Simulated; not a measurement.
**C₄H₆Li, charge +1: a pair, distance and slip**

Aim: map the energy of C₄H₆Li, charge +1 over two coordinates, and find its wells, ridges and stiffness.

Method: RKS PBE0-D4/def2-SVPD; program: unnamed code.

### 1 The system as given

11 atoms, charge 1, spin multiplicity 1.

Atoms are counted from 1 here; the program's logs count them from 0.

Bond lengths: Li1–C3 2.244 Å, Li1–C4 2.248 Å, C2–C3 1.360 Å, C2–H6 1.102 Å, C2–H7 1.099 Å, C3–C4 1.470 Å, C3–H8 1.106 Å, C4–C5 1.360 Å, C4–H9 1.106 Å, C5–H10 1.102 Å, C5–H11 1.099 Å. Angles: C3–Li1–C4 38.2°, C3–C2–H6 121.6°, C3–C2–H7 121.2°, H6–C2–H7 117.1°, Li1–C3–C2 93.8°, Li1–C3–C4 71.1°, Li1–C3–H8 104.4°, C2–C3–C4 123.8°, C2–C3–H8 119.2°, C4–C3–H8 117.0°, Li1–C4–C3 70.8°, Li1–C4–C5 95.3°, Li1–C4–H9 103.3°, C3–C4–C5 123.8°, C3–C4–H9 117.0°, C5–C4–H9 119.2°, C4–C5–H10 121.6°, C4–C5–H11 121.2° and more.

Geometry (Å):

```
Li   -1.24005    1.05731   -0.88797
C     0.94536   -0.37847   -1.56439
C     0.70796    0.10157   -0.31440
C    -0.35124   -0.40719    0.56810
C    -0.78562    0.24362    1.68016
H     0.39184   -1.24264   -1.96675
H     1.73744    0.04604   -2.19641
H     1.32217    0.93732    0.06883
H    -0.82325   -1.36629    0.28482
H    -0.31054    1.17560    2.02713
H    -1.59387   -0.16687    2.30089
```

This geometry comes from a loose relaxation at PBE in a small basis, which is not shown.

### 2 The minimum at this level

input.yaml reads:

```yaml
crystal:
  periodic: [false, false, false]
  atoms:
    - { symbol: Li, position_ang: [-1.240047, 1.057307, -0.887968] }
    - { symbol: C, position_ang: [0.945358, -0.378467, -1.564394] }
    - { symbol: C, position_ang: [0.707962, 0.101574, -0.314403] }
    - { symbol: C, position_ang: [-0.351239, -0.40719, 0.568098] }
    - { symbol: C, position_ang: [-0.785621, 0.243619, 1.680157] }
    - { symbol: H, position_ang: [0.391844, -1.242644, -1.966753] }
    - { symbol: H, position_ang: [1.737438, 0.046039, -2.19641] }
    - { symbol: H, position_ang: [1.322168, 0.937324, 0.068835] }
    - { symbol: H, position_ang: [-0.823248, -1.366293, 0.284819] }
    - { symbol: H, position_ang: [-0.31054, 1.175598, 2.027128] }
    - { symbol: H, position_ang: [-1.593873, -0.166868, 2.300891] }
total_charge: 1
basis:
  gaussian: { orbitals: def2-SVPD }
hamiltonian:
  xc: pbe0
  dispersion: d4
output:
  forces: true
relax:
  f_tol: 0.003
  max_steps: 120
```

Launch:

```sh
dft run input.yaml --threads 1 --pin off --max-ram 2560MiB --backend cpu --events-out ev --progress --plain --runs-dir out
```

Log, cut to the lines that bear on the results:

```text
Warning: RAYON_NUM_THREADS=1 ignored (pool sized by the plan → 1); use --threads N
[...]
Functional definition: PBE0
[...]
1209 factors; their error is unknown
[...]
mean field -4435.25861661 eV, -162.9927478340 hartree, gradient 1.0e-5 eV, S^2 0.000000; 0 other end points of the search recorded, 0 dependent functions left out
[...]
reference -4435.25866522 eV, -162.9927496206 hartree; 16, 16 occupied and 124, 124 virtual orbitals, 1209 factors
relax step   1: F+E_penalty+E_count = -4435.39559295 eV  Δ(F+E_penalty+E_count) = +0.000e0 eV  max|allowed force component| = 3.693e-1 eV/Å  Δτ_max = 0.0000 Å  (28 SCF iters, accepted)
[...]
relax step   6: F+E_penalty+E_count = -4435.41105658 eV  Δ(F+E_penalty+E_count) = -7.612e-7 eV  max|allowed force component| = 1.103e-2 eV/Å  Δτ_max = 0.0046 Å  (32 SCF iters, accepted)
[...]
relax step   7: F+E_penalty+E_count = -4435.41107646 eV  Δ(F+E_penalty+E_count) = -1.988e-5 eV  max|allowed force component| = 2.905e-3 eV/Å  Δτ_max = 0.0020 Å  (23 SCF iters, accepted)
1209 factors; their error is unknown
[...]
mean field -4435.27367498 eV, -162.9933012189 hartree, gradient 1.8e-5 eV, S^2 0.000000; 1 other end points of the search recorded, 0 dependent functions left out
[...]
reference -4435.27372370 eV, -162.9933030094 hartree; 16, 16 occupied and 124, 124 virtual orbitals, 1209 factors
Total energy: -4435.41112519 eV, -162.9983524210 hartree
Atom 0 at    -1.235901     1.061560    -0.869557 Å, force     0.000907    -0.000169     0.001264 eV/Å
Atom 1 at     0.937220    -0.373265    -1.554022 Å, force    -0.000608     0.000903     0.000137 eV/Å
Atom 2 at     0.712902     0.095751    -0.310414 Å, force    -0.001669    -0.001211     0.001767 eV/Å
Atom 3 at    -0.343223    -0.413693     0.569897 Å, force    -0.001957    -0.002905     0.002079 eV/Å
Atom 4 at    -0.784778     0.242929     1.661086 Å, force    -0.001982     0.001641    -0.000631 eV/Å
Atom 5 at     0.381637    -1.227357    -1.954276 Å, force    -0.000133    -0.000153    -0.000904 eV/Å
Atom 6 at     1.720156     0.049704    -2.185465 Å, force     0.000470    -0.000350    -0.000406 eV/Å
Atom 7 at     1.326036     0.921762     0.072012 Å, force     0.002167     0.001319    -0.001690 eV/Å
Atom 8 at    -0.805402    -1.370491     0.294901 Å, force     0.002408     0.000307    -0.002074 eV/Å
Atom 9 at    -0.319200     1.174475     1.998321 Å, force     0.000539     0.000896    -0.000115 eV/Å
Atom 10 at    -1.589245    -0.161377     2.277518 Å, force    -0.000142    -0.000279     0.000573 eV/Å
Dipole moment:    -0.842055     0.723193    -0.591241 e Å
```

Run time: 36 s. Hardware: 1 thread of AMD EPYC 7B13 (Zen 3), shared host; peak memory 0.31 GiB.

Relaxation path:

| step | energy from step 1 (eV) | largest force component (eV/Å) |
| --- | --- | --- |
| 1 | 0.0000 | 0.3693 |
| 2 | -0.0146 | 0.0939 |
| 3 | -0.0153 | 0.0237 |
| 4 | -0.0154 | 0.0174 |
| 5 | -0.0155 | 0.0036 |
| 6 | -0.0155 | 0.0110 |
| 7 | -0.0155 | 0.0029 |

Distances of close pairs at the start and the end, largest changes first:

```
  bond  before (Å)  after (Å)  change (Å)
 C2–C3       1.360      1.348      -0.012
 C4–C5       1.360      1.348      -0.012
 C4–H9       1.106      1.098      -0.008
 C3–H8       1.106      1.097      -0.008
 C2–H6       1.102      1.095      -0.008
C5–H11       1.099      1.091      -0.008
 C2–H7       1.099      1.091      -0.008
C5–H10       1.102      1.095      -0.007
```

### 3 Reference: C₄H₆ by itself, as typed

input.yaml reads:

```yaml
crystal:
  periodic: [false, false, false]
  atoms:
    - { symbol: C, position_ang: [0.93722, -0.373265, -1.554022] }
    - { symbol: C, position_ang: [0.712902, 0.095751, -0.310414] }
    - { symbol: C, position_ang: [-0.343223, -0.413693, 0.569897] }
    - { symbol: C, position_ang: [-0.784778, 0.242929, 1.661086] }
    - { symbol: H, position_ang: [0.381637, -1.227357, -1.954276] }
    - { symbol: H, position_ang: [1.720156, 0.049704, -2.185465] }
    - { symbol: H, position_ang: [1.326036, 0.921762, 0.072012] }
    - { symbol: H, position_ang: [-0.805402, -1.370491, 0.294901] }
    - { symbol: H, position_ang: [-0.3192, 1.174475, 1.998321] }
    - { symbol: H, position_ang: [-1.589245, -0.161377, 2.277518] }
basis:
  gaussian: { orbitals: def2-SVPD }
hamiltonian:
  xc: pbe0
  dispersion: d4
output:
  forces: true
```

Launch:

```sh
dft run input.yaml --threads 1 --pin off --max-ram 2560MiB --backend cpu --events-out ev --progress --plain --runs-dir out
```

Log, cut to the lines that bear on the results:

```text
Warning: RAYON_NUM_THREADS=1 ignored (pool sized by the plan → 1); use --threads N
[...]
[... 1 set-up line as earlier in the session ...]
[...]
1060 factors; their error is unknown
[...]
mean field -4236.42124011 eV, -155.6856090246 hartree, gradient 2.4e-5 eV, S^2 0.000000; 0 other end points of the search recorded, 0 dependent functions left out
[...]
reference -4236.42126772 eV, -155.6856100393 hartree; 15, 15 occupied and 113, 113 virtual orbitals, 1060 factors
Total energy: -4236.55104136 eV, -155.6903791324 hartree
Atom 0 at     0.937220    -0.373265    -1.554022 Å, force     0.152501    -0.030419     0.484851 eV/Å
Atom 1 at     0.712902     0.095751    -0.310414 Å, force    -0.209335    -0.317072    -0.284566 eV/Å
Atom 2 at    -0.343223    -0.413693     0.569897 Å, force     0.085675     0.415332     0.203670 eV/Å
Atom 3 at    -0.784778     0.242929     1.661086 Å, force     0.308609    -0.367556    -0.159075 eV/Å
Atom 4 at     0.381637    -1.227357    -1.954276 Å, force    -0.059436     0.122052     0.012007 eV/Å
Atom 5 at     1.720156     0.049704    -2.185465 Å, force    -0.019698     0.011367    -0.002931 eV/Å
Atom 6 at     1.326036     0.921762     0.072012 Å, force    -0.141980     0.018865    -0.054744 eV/Å
Atom 7 at    -0.805402    -1.370491     0.294901 Å, force    -0.029453     0.135592    -0.072687 eV/Å
Atom 8 at    -0.319200     1.174475     1.998321 Å, force    -0.078431    -0.000949    -0.109676 eV/Å
Atom 9 at    -1.589245    -0.161377     2.277518 Å, force    -0.008453     0.012787    -0.016849 eV/Å
Dipole moment:     0.005341    -0.004632     0.003817 e Å
```

Run time: 3 s. Hardware: 1 thread of AMD EPYC 7B13 (Zen 3), shared host; peak memory 0.23 GiB.

### 4 The part Li+ alone, at the geometry typed

input.yaml reads:

```yaml
crystal:
  periodic: [false, false, false]
  atoms:
    - { symbol: Li, position_ang: [-1.235901, 1.06156, -0.869557] }
total_charge: 1
basis:
  gaussian: { orbitals: def2-SVPD }
hamiltonian:
  xc: pbe0
```

Launch:

```sh
dft run input.yaml --threads 1 --pin off --max-ram 2560MiB --backend cpu --events-out ev --progress --plain --runs-dir out
```

Log:

```text
Warning: RAYON_NUM_THREADS=1 ignored (pool sized by the plan → 1); use --threads N
Engine: dft, x86_64-unknown-linux-gnu
[... 1 set-up line as earlier in the session ...]
  parameter a = 0.25
  parameter kappa = 0.804
  parameter beta = 0.06672455060314922
  exchange = (1 - a)*pbe_x(kappa = kappa, mu = beta*pi^2/3) + a*exact_x
  correlation = pbe_c(beta = beta)
50 factors; integrals over basis functions are off by at most 2.4e-5 eV
mean field evaluation 1: about -197.5067 eV, gradient 1.5e-2 eV
mean field evaluation 2: about -197.5067 eV, gradient 1.5e-2 eV
mean field evaluation 4: about -197.5067 eV, gradient 2.7e-4 eV
mean field -197.50672058 eV, -7.2582381065 hartree, gradient 9.6e-7 eV, S^2 0.000000; 0 other end points of the search recorded, 0 dependent functions left out
reference -197.50673395 eV, -7.2582385978 hartree; 1, 1 occupied and 11, 11 virtual orbitals, 50 factors
Total energy: -197.50673395 eV, -7.2582385978 hartree
```

Run time: 0.12 s. Hardware: 1 thread of AMD EPYC 7B13 (Zen 3), shared host; peak memory 0.078 GiB.

### 5 Plan of the scan

First coordinate, separation of C3 and Li1 along their line in the relaxed pair: 11 values from 1.886 to 4.486 Å. Second coordinate, sideways slip of Li1: 11 values from −2.20 Å.

Nothing else is relaxed (both partners rigid). Energies count from the ion and the molecule far apart, frozen as in the relaxed pair, each in its own basis (no counterpoise correction). Points are written as (first, second).

Of the runs on the grid, 3 are shown in the steps below; the others differ only in the two coordinates.

[end of part 1 of 2]
